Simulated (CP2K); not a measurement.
# GaSiH7O (SMILES [SiH3][OH+][GaH3-]): PBE/TZV2P-MOLOPT-PBE-GTH (core potential)

What is the energy change on altering one bond length of GaSiH7O at PBE/TZV2P-MOLOPT-PBE-GTH (core potential)? 

The calculation is run with CP2K 2026.2.

### 1 The structure to begin with

GaSiH7O: 10 atoms, total charge 0, spin state singlet. SMILES: `[SiH3][OH+][GaH3-]`. The shape is that of a PBE0-D4/def2-TZVP optimisation.

Bond lengths: Si1–O2 1.685 Å, O2–Ga3 2.176 Å, Si1–H4 1.485 Å, Si1–H5 1.480 Å, Si1–H6 1.475 Å, O2–H7 0.960 Å, Ga3–H8 1.571 Å, Ga3–H9 1.583 Å, Ga3–H10 1.578 Å. Some angles: Si1–O2–Ga3 118.1°, Si1–O2–H7 117.7°, Ga3–O2–H7 112.1°, O2–Si1–H4 106.7°, O2–Si1–H5 110.5°, O2–Si1–H6 105.9°, O2–Ga3–H8 100.1°, O2–Ga3–H9 92.2°, O2–Ga3–H10 95.6°, H4–Si1–H5 110.0°.

### 2 A single-point energy at PBE/TZV2P-MOLOPT-PBE-GTH (core potential)

molecule.xyz reads:

```xyz
10

Si    -0.484700     0.680100    -1.289300
O     -0.772200    -0.233700     0.097500
Ga     0.882100    -0.551000     1.475200
H     -1.767100     0.740000    -2.035000
H      0.556000     0.040700    -2.124900
H     -0.069600     2.013200    -0.814500
H     -1.323900    -1.014800     0.010100
H      0.306600     0.146600     2.760300
H      1.885600     0.253500     0.552600
H      0.870300    -2.125600     1.370900
```

gas.inp reads:

```
&force_eval
   method QS
   &dft
      basis_set_file_name BASIS_MOLOPT_UZH
      potential_file_name POTENTIAL_UZH
      &qs
         method GPW
         eps_default 1.0E-10
      &end qs
      &mgrid
         cutoff 400
         rel_cutoff 50
         ngrids 4
      &end mgrid
      &poisson
         periodic NONE
         poisson_solver MULTIPOLE
      &end poisson
      &scf
         scf_guess ATOMIC
         eps_scf 1.0E-06
         max_scf 100
         added_mos 3
         &diagonalization
            algorithm STANDARD
         &end diagonalization
         &mixing
            method BROYDEN_MIXING
            alpha 0.3
            nbuffer 8
         &end mixing
      &end scf
      &xc
         &xc_functional PBE
         &end xc_functional
      &end xc
      &print
         &moments
            periodic F
            reference COM
            max_moment 1
         &end moments
         &mo ON
            energies T
            occupation_numbers T
            ndigits 6
            &each
               qs_scf 0
            &end each
            add_last NUMERIC
         &end mo
         &hirshfeld OFF
         &end hirshfeld
      &end print
   &end dft
   &subsys
      &cell
         abc 10.7 11.1 11.9
         periodic NONE
      &end cell
      &topology
         coord_file_name molecule.xyz
         coord_file_format XYZ
         &center_coordinates
         &end center_coordinates
      &end topology
      &kind Si
         basis_set TZV2P-MOLOPT-PBE-GTH-q4
         potential GTH-PBE-q4
      &end kind
      &kind O
         basis_set TZV2P-MOLOPT-PBE-GTH-q6
         potential GTH-PBE-q6
      &end kind
      &kind Ga
         basis_set TZV2P-MOLOPT-PBE-GTH-q13
         potential GTH-PBE-q13
      &end kind
      &kind H
         basis_set TZV2P-MOLOPT-PBE-GTH-q1
         potential GTH-PBE-q1
      &end kind
   &end subsys
&end force_eval

&global
   project_name gas
   run_type ENERGY
   print_level MEDIUM
&end global
```

Run with:

```console
$ OMP_NUM_THREADS=1 cp2k.psmp -i gas.inp > gas.out 2>&1
```

Standard output:

```text
CP2K| version string:                                       CP2K version 2026.2
[...]
 GLOBAL| Method name                                                        CP2K
[...]
 GLOBAL| Run type                                                         ENERGY
[...]
 DFT| Spin restricted Kohn-Sham (RKS) calculation                            RKS
 DFT| Multiplicity                                                             1
[...]
 DFT| Charge                                                                   0
[...]
 FUNCTIONAL| PBE:
 QS| Method:                                                                 GPW
[...]
 QS| Density cutoff [a.u.]:                                                200.0
[...]
 QS| Relative density cutoff [a.u.]:                                        25.0
[...]
                             - Atoms:                                         10
[...]
                             - Spherical basis functions:                    197
[...]
 Number of electrons:                                                         30
[...]
     1 NoMix/Diag. 0.30E+00    1.8     1.21839577       -98.1463669551 -9.81E+01
[...]
    26 Broy./Diag. 0.30E+00    2.7     0.00000023       -98.6588483922  6.79E-07
  *** SCF run converged in    26 steps ***
[...]
  Overlap energy of the core charge distribution:               0.00000030192631
  Self energy of the core charge distribution:               -158.93806775198496
  Core Hamiltonian energy:                                     46.77973443065466
  Hartree energy:                                              30.85227565215204
  Exchange-correlation energy:                                -17.35279102497740
  Total energy:                                               -98.65884839222934
[...]
                     Mulliken Population Analysis
 #  Atom  Element  Kind  Atomic population                           Net charge
       1     Si       1          3.447564                              0.552436
       2     O        2          6.430025                             -0.430025
       3     Ga       3         12.799640                              0.200360
       4     H        4          1.093433                             -0.093433
       5     H        4          1.073657                             -0.073657
       6     H        4          1.063786                             -0.063786
       7     H        4          0.856488                              0.143512
       8     H        4          1.062332                             -0.062332
       9     H        4          1.099901                             -0.099901
      10     H        4          1.073173                             -0.073173
 # Total charge                             30.000000                  0.000000
[...]
  Dipole moment [Debye]
    X= -0.2303903E+01 Y= -0.9093121E-02 Z= -0.2558635E+01  Total=      3.4430607
 ENERGY| Total FORCE_EVAL ( QS ) energy [hartree]            -98.658848392229345
[...]
```

Wall time 65 s (1 thread of Intel Xeon 6975P-C (Granite Rapids), shared host); peak memory 1.9 GiB.

### 3 The distorted shape at the same level

run.inp reads:

```
&GLOBAL
 PROJECT_NAME run
 RUN_TYPE ENERGY
 PRINT_LEVEL MEDIUM
&END GLOBAL
&FORCE_EVAL
 METHOD QS
 &DFT
  BASIS_SET_FILE_NAME BASIS_MOLOPT_UZH
  POTENTIAL_FILE_NAME POTENTIAL_UZH
  # Quickstep
  &QS
   METHOD GPW
   EPS_DEFAULT 1.0E-10
  &END QS
  &MGRID
   CUTOFF 400
   REL_CUTOFF 50
   NGRIDS 4
  &END MGRID
  &POISSON
   PERIODIC NONE
   POISSON_SOLVER MULTIPOLE
  &END POISSON
  # self-consistent field
  &SCF
   SCF_GUESS ATOMIC
   EPS_SCF 1.0E-06
   MAX_SCF 150
   ADDED_MOS 5
   &DIAGONALIZATION
    ALGORITHM STANDARD
   &END DIAGONALIZATION
   &MIXING
    METHOD BROYDEN_MIXING
    ALPHA 0.3
    NBUFFER 8
   &END MIXING
  &END SCF
  # exchange and correlation
  &XC
   &XC_FUNCTIONAL PBE
   &END XC_FUNCTIONAL
  &END XC
  # extra output
  &PRINT
   &MOMENTS
    PERIODIC F
    REFERENCE COM
    MAX_MOMENT 1
   &END MOMENTS
   &MO ON
    ENERGIES T
    OCCUPATION_NUMBERS T
    NDIGITS 6
    &EACH
     QS_SCF 0
    &END EACH
    ADD_LAST NUMERIC
   &END MO
   &HIRSHFELD OFF
   &END HIRSHFELD
  &END PRINT
 &END DFT
 &SUBSYS
  &CELL
   ABC 10.7 12.2 11.9
   PERIODIC NONE
  &END CELL
  &COORD
   UNIT bohr
   Si    -1.5435132    -0.7302261    -3.1542439
   O     -2.0868094    -2.4570578    -0.5335717
   Ga     1.0393645    -3.0566679     2.0699040
   H     -3.9668980    -0.6170315    -4.5634127
   H      0.4231248    -1.9385170    -4.7332991
   H     -0.1315249     3.8043966    -1.5391819
   H     -3.1293713    -3.9331229    -0.6987338
   H     -0.0481729    -1.7383950     4.4983910
   H      2.9357047    -1.5363832     0.3264426
   H      1.0170657    -6.0322307     1.8728055
  &END COORD
  &TOPOLOGY
   &CENTER_COORDINATES
   &END CENTER_COORDINATES
  &END TOPOLOGY
  &KIND Si
   BASIS_SET TZV2P-MOLOPT-PBE-GTH-q4
   POTENTIAL GTH-PBE-q4
  &END KIND
  &KIND O
   BASIS_SET TZV2P-MOLOPT-PBE-GTH-q6
   POTENTIAL GTH-PBE-q6
  &END KIND
  &KIND Ga
   BASIS_SET TZV2P-MOLOPT-PBE-GTH-q13
   POTENTIAL GTH-PBE-q13
  &END KIND
  &KIND H
   BASIS_SET TZV2P-MOLOPT-PBE-GTH-q1
   POTENTIAL GTH-PBE-q1
  &END KIND
 &END SUBSYS
&END FORCE_EVAL
```

Run with:

```console
$ OMP_NUM_THREADS=1 cp2k.psmp -i run.inp -o run.out
```

Standard output, shortened:

```text
CP2K| version string:                                       CP2K version 2026.2
[...]
 GLOBAL| Method name                                                        CP2K
[...]
 GLOBAL| Run type                                                         ENERGY
[...]
 DFT| Spin restricted Kohn-Sham (RKS) calculation                            RKS
 DFT| Multiplicity                                                             1
[...]
 DFT| Charge                                                                   0
[...]
 FUNCTIONAL| PBE:
 QS| Method:                                                                 GPW
[...]
 QS| Density cutoff [a.u.]:                                                200.0
[...]
 QS| Relative density cutoff [a.u.]:                                        25.0
[...]
                             - Atoms:                                         10
[...]
                             - Spherical basis functions:                    197
[...]
 Number of electrons:                                                         30
[...]
     1 NoMix/Diag. 0.30E+00    1.9     1.21621908       -98.0694073452 -9.81E+01
[...]
    24 Broy./Diag. 0.30E+00    2.4     0.00000092       -98.5421861091 -3.99E-07
  *** SCF run converged in    24 steps ***
[...]
  Overlap energy of the core charge distribution:               0.00000029009111
  Self energy of the core charge distribution:               -158.93806775198496
  Core Hamiltonian energy:                                     46.51646183199052
  Hartree energy:                                              31.08655466477549
  Exchange-correlation energy:                                -17.20713514397687
  Total energy:                                               -98.54218610910470
[...]
                     Mulliken Population Analysis
 #  Atom  Element  Kind  Atomic population                           Net charge
       1     Si       1          3.506303                              0.493697
       2     O        2          6.401675                             -0.401675
       3     Ga       3         12.802791                              0.197209
       4     H        4          1.069975                             -0.069975
[...]
  Dipole moment [Debye]
    X= -0.2562241E+01 Y= -0.1198434E+01 Z= -0.2813758E+01  Total=      3.9898068
 ENERGY| Total FORCE_EVAL ( QS ) energy [hartree]            -98.542186109104705
[...]
```

Wall time 60 s (1 thread of Intel Xeon 6975P-C (Granite Rapids), shared host); peak memory 2.1 GiB.

### 4 Results

At PBE/TZV2P-MOLOPT-PBE-GTH (core potential):

```
                                                          quantity         value
                                         first shape: total energy  -98.65885 Eh
                                        first shape: dipole moment        3.44 D
                                          first shape: HOMO energy      -6.54 eV
                                          first shape: LUMO energy      -1.85 eV
                                        first shape: HOMO–LUMO gap       4.69 eV
                                     distorted shape: total energy  -98.54219 Eh
                                    distorted shape: dipole moment        3.99 D
                                      distorted shape: HOMO energy      -6.49 eV
                                      distorted shape: LUMO energy      -3.86 eV
                                    distorted shape: HOMO–LUMO gap       2.64 eV
energy change with the Si1–H6 bond stretched from 1.475 to 2.655 Å      3.175 eV
```

In words: With the Si1–H6 bond stretched from 1.475 to 2.655 Å the energy rises by 3.17 eV (306 kJ/mol). The first shape isn't relaxed at this level, so the change isn't measured from a minimum. A restricted reference can't describe the breaking bond well at this length.
